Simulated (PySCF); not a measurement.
# C₃H₈FNSi: core binding energies at several levels of theory, part 2 of 4

PySCF 2.14.0. Atoms count from 0. Earlier steps stand in the parts before.

## 5. X-ray photoelectron lines: PBE0, X2C

What the job is given:

```
{"job": {"kind": "xps", "xc": "PBE0"}, "charge": 0, "multiplicity": 1}
C     -1.578861     0.772659    -1.078180
C     -1.012167    -0.062195    -0.198357
C     -1.762374    -1.248246     0.326540
F     -3.035072    -1.328206    -0.173223
Si     0.749288     0.231405     0.394254
N      1.842538    -0.355417    -0.813724
H     -2.599743     0.606708    -1.437261
H     -1.046089     1.646203    -1.466061
H     -1.821556    -1.204038     1.429699
H     -1.231075    -2.185040     0.070561
H      0.870195    -0.420436     1.745979
H      1.001000     1.691541     0.580197
H      1.627707    -1.222621    -1.293164
H      2.843483    -0.255817    -0.685341
```

With the program's defaults for keys left out, this is: delta-SCF UKS PBE0, pcX-2 on the ionised atom, pcseg-1 elsewhere, spin-free X2C.

The program printed:

```text
ground state, core basis on atom 0 (C), 159 functions
  cycle   1  E = -563.38162410  |g| = 5.48e-01
  cycle   2  E = -563.33576964  |g| = 7.36e-01
  cycle   3  E = -563.44263461  |g| = 7.23e-02
  cycle   4  E = -563.44344838  |g| = 4.26e-02
  cycle   5  E = -563.44389885  |g| = 8.92e-03
  cycle   6  E = -563.44391605  |g| = 3.45e-03
  cycle   7  E = -563.44391948  |g| = 3.00e-04
  E(ground) = -563.44369251 Eh
hole in C 1s of atom 0
  cycle   1  E = -552.21694313  |g| = 1.51e+00
  cycle   2  E = -550.50343073  |g| = 2.03e+00
  cycle   3  E = -552.45776276  |g| = 8.09e-01
  cycle   4  E = -552.75468443  |g| = 2.73e-01
  cycle   5  E = -552.78499832  |g| = 1.28e-01
  cycle   6  E = -552.79187305  |g| = 3.64e-02
  cycle   7  E = -552.79242725  |g| = 1.27e-02
  cycle   8  E = -552.79251551  |g| = 3.47e-03
  cycle   9  E = -552.79253562  |g| = 2.07e-03
  cycle  10  E = -552.79254688  |g| = 1.26e-03
  cycle  11  E = -552.79255036  |g| = 6.52e-04
  cycle  12  E = -552.79255154  |g| = 1.52e-04
  E(ion) = -552.79229185 Eh   <S^2> = 0.7810   hole on atom = 1.000   binding energy = 289.839 eV
ground state, core basis on atom 1 (C), 159 functions
  cycle   1  E = -563.44557353  |g| = 5.98e-02
  cycle   2  E = -563.44538955  |g| = 3.29e-02
  cycle   3  E = -563.44537790  |g| = 3.37e-02
  cycle   4  E = -563.44566932  |g| = 2.23e-03
  cycle   5  E = -563.44566980  |g| = 1.97e-04
  E(ground) = -563.44549285 Eh
hole in C 1s of atom 1
  cycle   1  E = -552.21867145  |g| = 1.53e+00
  cycle   2  E = -551.19839442  |g| = 1.99e+00
  cycle   3  E = -552.69745331  |g| = 4.54e-01
  cycle   4  E = -552.76338971  |g| = 2.67e-01
  cycle   5  E = -552.79322978  |g| = 5.75e-02
  cycle   6  E = -552.79488482  |g| = 9.99e-03
  cycle   7  E = -552.79502998  |g| = 7.69e-03
  cycle   8  E = -552.79513480  |g| = 4.26e-03
  cycle   9  E = -552.79521992  |g| = 1.92e-03
  cycle  10  E = -552.79523292  |g| = 8.82e-04
  cycle  11  E = -552.79523283  |g| = 3.69e-04
  E(ion) = -552.79503107 Eh   <S^2> = 0.7893   hole on atom = 1.000   binding energy = 289.814 eV
ground state, core basis on atom 2 (C), 159 functions
  cycle   1  E = -563.44624360  |g| = 6.25e-02
  cycle   2  E = -563.44617532  |g| = 3.27e-02
  cycle   3  E = -563.44628542  |g| = 2.27e-02
  cycle   4  E = -563.44638501  |g| = 3.57e-03
  cycle   5  E = -563.44638843  |g| = 6.12e-04
  cycle   6  E = -563.44638663  |g| = 1.57e-04
  E(ground) = -563.44639557 Eh
hole in C 1s of atom 2
  cycle   1  E = -552.14428275  |g| = 1.51e+00
  cycle   2  E = -549.20905871  |g| = 2.50e+00
  cycle   3  E = -552.31816419  |g| = 9.19e-01
  cycle   4  E = -552.64172631  |g| = 3.39e-01
  cycle   5  E = -552.68495635  |g| = 1.19e-01
  cycle   6  E = -552.68920681  |g| = 5.31e-02
  cycle   7  E = -552.69030950  |g| = 1.26e-02
  cycle   8  E = -552.69038436  |g| = 4.95e-03
  cycle   9  E = -552.69039647  |g| = 1.91e-03
  cycle  10  E = -552.69039997  |g| = 7.07e-04
  cycle  11  E = -552.69040018  |g| = 2.20e-04
  E(ion) = -552.69043843 Eh   <S^2> = 0.7649   hole on atom = 1.000   binding energy = 292.685 eV
ground state, core basis on atom 3 (F), 159 functions
  cycle   1  E = -563.49372051  |g| = 1.11e-01
  cycle   2  E = -563.49351578  |g| = 5.09e-02
  cycle   3  E = -563.49352593  |g| = 4.96e-02
  cycle   4  E = -563.49389661  |g| = 4.77e-03
  cycle   5  E = -563.49390411  |g| = 5.82e-04
  cycle   6  E = -563.49390350  |g| = 1.05e-04
  E(ground) = -563.49379059 Eh
hole in F 1s of atom 3
  cycle   1  E = -537.17995339  |g| = 2.59e+00
  cycle   2  E = -535.45480475  |g| = 2.51e+00
  cycle   3  E = -537.34909639  |g| = 1.20e+00
  cycle   4  E = -538.04879333  |g| = 2.90e-01
  cycle   5  E = -538.06725477  |g| = 1.63e-01
  cycle   6  E = -538.07826776  |g| = 6.16e-02
  cycle   7  E = -538.07999180  |g| = 1.77e-02
  cycle   8  E = -538.08013140  |g| = 4.30e-03
  cycle   9  E = -538.08014014  |g| = 3.67e-04
  E(ion) = -538.08022047 Eh   <S^2> = 0.7555   hole on atom = 1.000   binding energy = 691.538 eV
ground state, core basis on atom 4 (Si), 170 functions
  cycle   1  E = -563.51320612  |g| = 2.15e-01
  cycle   2  E = -563.51290214  |g| = 7.39e-02
  cycle   3  E = -563.51276258  |g| = 7.60e-02
  cycle   4  E = -563.51372565  |g| = 1.02e-02
  cycle   5  E = -563.51374549  |g| = 3.11e-03
  cycle   6  E = -563.51374897  |g| = 2.59e-04
  E(ground) = -563.51363346 Eh
hole in Si 1s of atom 4
  cycle   1  E = -494.65226145  |g| = 4.39e+00
  cycle   2  E = -495.02433271  |g| = 1.91e+00
  cycle   3  E = -495.50222693  |g| = 6.49e-01
  cycle   4  E = -495.67685942  |g| = 3.07e-01
  cycle   5  E = -495.72099509  |g| = 1.05e-01
  cycle   6  E = -495.72631401  |g| = 1.93e-02
  cycle   7  E = -495.72648373  |g| = 6.35e-03
  cycle   8  E = -495.72650349  |g| = 1.89e-03
  cycle   9  E = -495.72650514  |g| = 4.24e-04
  E(ion) = -495.72639090 Eh   <S^2> = 0.7518   hole on atom = 1.000   binding energy = 1844.585 eV
hole in Si 2p of atom 4
  cycle   1  E = -559.26458229  |g| = 1.23e+00
  cycle   2  E = -559.25984857  |g| = 9.70e-01
  cycle   3  E = -559.55151786  |g| = 2.69e-01
  cycle   4  E = -559.58512672  |g| = 1.08e-01
  cycle   5  E = -559.59020717  |g| = 3.86e-02
  cycle   6  E = -559.59092818  |g| = 9.38e-03
  cycle   7  E = -559.59097458  |g| = 1.55e-03
  cycle   8  E = -559.59097545  |g| = 8.50e-04
  cycle   9  E = -559.59097675  |g| = 2.35e-04
  E(ion) = -559.59084616 Eh   <S^2> = 0.7526   hole on atom = 1.002   binding energy = 106.744 eV
  2p3/2 = 106.532 eV   2p1/2 = 107.148 eV
ground state, core basis on atom 5 (N), 159 functions
  cycle   1  E = -563.45588831  |g| = 7.31e-02
  cycle   2  E = -563.45588672  |g| = 1.82e-02
  cycle   3  E = -563.45586313  |g| = 2.17e-02
  cycle   4  E = -563.45595921  |g| = 1.71e-03
  cycle   5  E = -563.45596261  |g| = 1.68e-04
  E(ground) = -563.45581046 Eh
hole in N 1s of atom 5
  cycle   1  E = -547.90989582  |g| = 1.87e+00
  cycle   2  E = -547.61023460  |g| = 1.83e+00
  cycle   3  E = -548.57826193  |g| = 2.66e-01
  cycle   4  E = -548.59989052  |g| = 7.92e-02
  cycle   5  E = -548.60288151  |g| = 3.01e-02
  cycle   6  E = -548.60330622  |g| = 1.09e-02
  cycle   7  E = -548.60336774  |g| = 2.41e-03
  cycle   8  E = -548.60337222  |g| = 8.32e-04
  cycle   9  E = -548.60337232  |g| = 5.00e-04
  cycle  10  E = -548.60337254  |g| = 1.50e-04
  E(ion) = -548.60325119 Eh   <S^2> = 0.7603   hole on atom = 1.000   binding energy = 404.159 eV
```

It took 71 s on 1 thread of Arm Neoverse V2, shared host; peak memory 0.75 GiB.

Binding energies by hole, beside the orbital energy of the ground state; the difference holds orbital relaxation and, for a density functional, its self-interaction error:

```tsv
hole	stands for	environment	ΔSCF (eV; 2p as the shell's mean)	−ε (eV)	⟨S²⟩
C1s on C0	C0	terminal =CH2 carbon	289.84	278.5	0.781
C1s on C1	C1	fully substituted alkene carbon	289.81	278.5	0.789
C1s on C2	C2	allylic sp3 CH2 bonded to F	292.68	280.6	0.765
F1s on F3	F3	fluorine on an sp3 carbon	691.54	674.3	0.755
Si1s on Si4	Si4	silicon bonded to C, N, 2 H	1844.58	1806.8	0.752
Si2p on Si4	Si4	silicon bonded to C, N, 2 H	106.74	99.6	0.753
N1s on N5	N5	nitrogen bonded to Si, 2 H	404.16	391.2	0.760
```

With the spin-orbit splitting: Si4 2p3/2 106.53, 2p1/2 107.15 eV. The table gives each 2p level as the mean over the whole 2p shell (two parts 2p3/2, one part 2p1/2), which differs a little from the single hole in the log.

## 6. Core-electron binding energies: PBE, X2C

Settings changed since step 5:

```diff
@@ -1,2 +1,2 @@
-{"job": {"kind": "xps", "xc": "PBE0"}, "charge": 0, "multiplicity": 1}
+{"job": {"kind": "xps", "xc": "PBE"}, "charge": 0, "multiplicity": 1}
 C     -1.578861     0.772659    -1.078180
```

With the program's defaults for keys left out, this is: delta-SCF UKS PBE, pcX-2 on the ionised atom, pcseg-1 elsewhere, spin-free X2C.

The program printed:

```text
ground state, core basis on atom 0 (C), 159 functions
  cycle   1  E = -563.30546730  |g| = 6.55e-01
  cycle   2  E = -563.09555413  |g| = 1.17e+00
  cycle   3  E = -563.39552724  |g| = 1.43e-01
  cycle   4  E = -563.39952225  |g| = 8.25e-02
  cycle   5  E = -563.40115845  |g| = 2.79e-02
  cycle   6  E = -563.40134166  |g| = 8.38e-03
  cycle   7  E = -563.40136098  |g| = 1.47e-03
  cycle   8  E = -563.40136073  |g| = 3.70e-04
  E(ground) = -563.40107319 Eh
hole in C 1s of atom 0
  cycle   1  E = -552.18983262  |g| = 1.52e+00
  cycle   2  E = -549.82549886  |g| = 2.36e+00
  cycle   3  E = -552.30951812  |g| = 9.39e-01
  cycle   4  E = -552.67308110  |g| = 4.47e-01
  cycle   5  E = -552.74183957  |g| = 2.19e-01
  cycle   6  E = -552.76246967  |g| = 8.19e-02
  cycle   7  E = -552.76533894  |g| = 1.98e-02
  cycle   8  E = -552.76553773  |g| = 5.16e-03
  cycle   9  E = -552.76554847  |g| = 2.10e-03
  cycle  10  E = -552.76555109  |g| = 8.91e-04
  cycle  11  E = -552.76555055  |g| = 3.40e-04
  E(ion) = -552.76522671 Eh   <S^2> = 0.7704   hole on atom = 1.000   binding energy = 289.416 eV
ground state, core basis on atom 1 (C), 159 functions
  cycle   1  E = -563.40224840  |g| = 7.43e-02
  cycle   2  E = -563.40144481  |g| = 5.94e-02
  cycle   3  E = -563.40103391  |g| = 7.07e-02
  cycle   4  E = -563.40237607  |g| = 8.49e-03
  cycle   5  E = -563.40239218  |g| = 5.56e-04
  cycle   6  E = -563.40239211  |g| = 3.01e-04
  E(ground) = -563.40215569 Eh
hole in C 1s of atom 1
  cycle   1  E = -552.18904310  |g| = 1.54e+00
  cycle   2  E = -549.17594353  |g| = 2.62e+00
  cycle   3  E = -552.29718040  |g| = 9.42e-01
  cycle   4  E = -552.67452234  |g| = 4.51e-01
  cycle   5  E = -552.74212212  |g| = 2.18e-01
  cycle   6  E = -552.76126871  |g| = 9.29e-02
  cycle   7  E = -552.76579822  |g| = 1.59e-02
  cycle   8  E = -552.76595087  |g| = 3.13e-03
  cycle   9  E = -552.76595954  |g| = 1.74e-03
  cycle  10  E = -552.76596228  |g| = 1.02e-03
  cycle  11  E = -552.76596347  |g| = 5.64e-04
  cycle  12  E = -552.76596232  |g| = 1.90e-04
  E(ion) = -552.76570650 Eh   <S^2> = 0.7746   hole on atom = 1.000   binding energy = 289.433 eV
ground state, core basis on atom 2 (C), 159 functions
  cycle   1  E = -563.40320127  |g| = 7.84e-02
  cycle   2  E = -563.40271521  |g| = 6.10e-02
  cycle   3  E = -563.40302857  |g| = 4.45e-02
  cycle   4  E = -563.40337217  |g| = 1.22e-02
  cycle   5  E = -563.40341397  |g| = 2.11e-03
  cycle   6  E = -563.40341402  |g| = 4.23e-04
  E(ground) = -563.40338762 Eh
hole in C 1s of atom 2
  cycle   1  E = -552.11688284  |g| = 1.52e+00
  cycle   2  E = -548.29743660  |g| = 2.89e+00
  cycle   3  E = -552.14032516  |g| = 1.09e+00
  cycle   4  E = -552.58222737  |g| = 4.70e-01
  cycle   5  E = -552.65643223  |g| = 1.60e-01
  cycle   6  E = -552.66234618  |g| = 8.63e-02
  cycle   7  E = -552.66536285  |g| = 1.79e-02
  cycle   8  E = -552.66550694  |g| = 7.25e-03
  cycle   9  E = -552.66552611  |g| = 3.80e-03
  cycle  10  E = -552.66553386  |g| = 5.38e-04
  cycle  11  E = -552.66553384  |g| = 1.52e-04
  E(ion) = -552.66554973 Eh   <S^2> = 0.7618   hole on atom = 1.000   binding energy = 292.191 eV
ground state, core basis on atom 3 (F), 159 functions
  cycle   1  E = -563.45058305  |g| = 1.39e-01
  cycle   2  E = -563.44974171  |g| = 8.56e-02
  cycle   3  E = -563.44936116  |g| = 9.62e-02
  cycle   4  E = -563.45076150  |g| = 1.76e-02
  cycle   5  E = -563.45084942  |g| = 9.06e-04
  cycle   6  E = -563.45085018  |g| = 2.75e-04
  E(ground) = -563.45066570 Eh
hole in F 1s of atom 3
  cycle   1  E = -537.14209076  |g| = 2.61e+00
  cycle   2  E = -534.97648839  |g| = 2.82e+00
  cycle   3  E = -537.01035555  |g| = 1.41e+00
  cycle   4  E = -537.98469310  |g| = 4.12e-01
  cycle   5  E = -537.98719649  |g| = 3.33e-01
  cycle   6  E = -538.03680940  |g| = 1.31e-01
  cycle   7  E = -538.04503802  |g| = 4.30e-02
  cycle   8  E = -538.04593139  |g| = 4.64e-03
  cycle   9  E = -538.04594197  |g| = 9.84e-04
  cycle  10  E = -538.04594367  |g| = 3.29e-04
  E(ion) = -538.04604153 Eh   <S^2> = 0.7545   hole on atom = 1.000   binding energy = 691.295 eV
ground state, core basis on atom 4 (Si), 170 functions
  cycle   1  E = -563.47098125  |g| = 2.71e-01
  cycle   2  E = -563.47038531  |g| = 8.20e-02
  cycle   3  E = -563.46832020  |g| = 1.25e-01
  cycle   4  E = -563.47122852  |g| = 3.03e-02
  cycle   5  E = -563.47143296  |g| = 9.80e-03
  cycle   6  E = -563.47145732  |g| = 1.03e-03
  cycle   7  E = -563.47145734  |g| = 1.84e-04
  E(ground) = -563.47130463 Eh
hole in Si 1s of atom 4
  cycle   1  E = -494.64465912  |g| = 4.42e+00
  cycle   2  E = -494.10245982  |g| = 2.53e+00
  cycle   3  E = -494.80792028  |g| = 1.23e+00
  cycle   4  E = -495.52158873  |g| = 6.14e-01
  cycle   5  E = -495.65426059  |g| = 3.75e-01
  cycle   6  E = -495.72628530  |g| = 6.58e-02
  cycle   7  E = -495.72816206  |g| = 2.77e-02
  cycle   8  E = -495.72851513  |g| = 1.00e-02
  cycle   9  E = -495.72855829  |g| = 2.56e-03
  cycle  10  E = -495.72856192  |g| = 6.48e-04
  cycle  11  E = -495.72856194  |g| = 2.40e-04
  E(ion) = -495.72841728 Eh   <S^2> = 0.7514   hole on atom = 1.000   binding energy = 1843.378 eV
hole in Si 2p of atom 4
  cycle   1  E = -559.23282266  |g| = 1.24e+00
  cycle   2  E = -558.75495399  |g| = 1.41e+00
  cycle   3  E = -559.40598401  |g| = 5.18e-01
  cycle   4  E = -559.52836077  |g| = 2.50e-01
  cycle   5  E = -559.55490897  |g| = 1.19e-01
  cycle   6  E = -559.56188509  |g| = 3.21e-02
  cycle   7  E = -559.56245215  |g| = 6.11e-03
  cycle   8  E = -559.56246456  |g| = 2.88e-03
  cycle   9  E = -559.56246877  |g| = 8.29e-04
  cycle  10  E = -559.56246938  |g| = 2.17e-04
  E(ion) = -559.56230561 Eh   <S^2> = 0.7516   hole on atom = 1.002   binding energy = 106.369 eV
  2p3/2 = 106.153 eV   2p1/2 = 106.776 eV
ground state, core basis on atom 5 (N), 159 functions
  cycle   1  E = -563.41301804  |g| = 9.18e-02
  cycle   2  E = -563.41289944  |g| = 3.18e-02
  cycle   3  E = -563.41268036  |g| = 4.59e-02
  cycle   4  E = -563.41313682  |g| = 5.99e-03
  cycle   5  E = -563.41314619  |g| = 8.59e-04
  cycle   6  E = -563.41314583  |g| = 5.36e-04
  cycle   7  E = -563.41314456  |g| = 1.31e-04
  E(ground) = -563.41296311 Eh
hole in N 1s of atom 5
  cycle   1  E = -547.87792540  |g| = 1.88e+00
  cycle   2  E = -544.20484970  |g| = 3.04e+00
  cycle   3  E = -548.26785771  |g| = 7.93e-01
  cycle   4  E = -548.47343376  |g| = 5.30e-01
  cycle   5  E = -548.56356082  |g| = 1.48e-01
  cycle   6  E = -548.57030210  |g| = 7.56e-02
  cycle   7  E = -548.57264620  |g| = 2.60e-02
  cycle   8  E = -548.57293783  |g| = 1.10e-02
  cycle   9  E = -548.57300534  |g| = 2.27e-03
  cycle  10  E = -548.57300769  |g| = 9.27e-04
  cycle  11  E = -548.57300834  |g| = 2.23e-04
  E(ion) = -548.57286466 Eh   <S^2> = 0.7584   hole on atom = 1.000   binding energy = 403.820 eV
```

It took 34 s on 1 thread of Arm Neoverse V2, shared host; peak memory 0.69 GiB.

Binding energies by hole, beside the orbital energy of the ground state; the difference holds orbital relaxation and, for a density functional, its self-interaction error:

```tsv
hole	stands for	environment	ΔSCF (eV; 2p as the shell's mean)	−ε (eV)	⟨S²⟩
C1s on C0	C0	terminal =CH2 carbon	289.42	269.2	0.770
C1s on C1	C1	fully substituted alkene carbon	289.43	269.2	0.775
C1s on C2	C2	allylic sp3 CH2 bonded to F	292.19	271.2	0.762
F1s on F3	F3	fluorine on an sp3 carbon	691.30	660.3	0.754
Si1s on Si4	Si4	silicon bonded to C, N, 2 H	1843.38	1783.6	0.751
Si2p on Si4	Si4	silicon bonded to C, N, 2 H	106.36	94.1	0.752
N1s on N5	N5	nitrogen bonded to Si, 2 H	403.82	380.3	0.758
```

With the spin-orbit splitting: Si4 2p3/2 106.15, 2p1/2 106.78 eV. The table gives each 2p level as the mean over the whole 2p shell (two parts 2p3/2, one part 2p1/2), which differs a little from the single hole in the log.

[end of part 2 of 4]
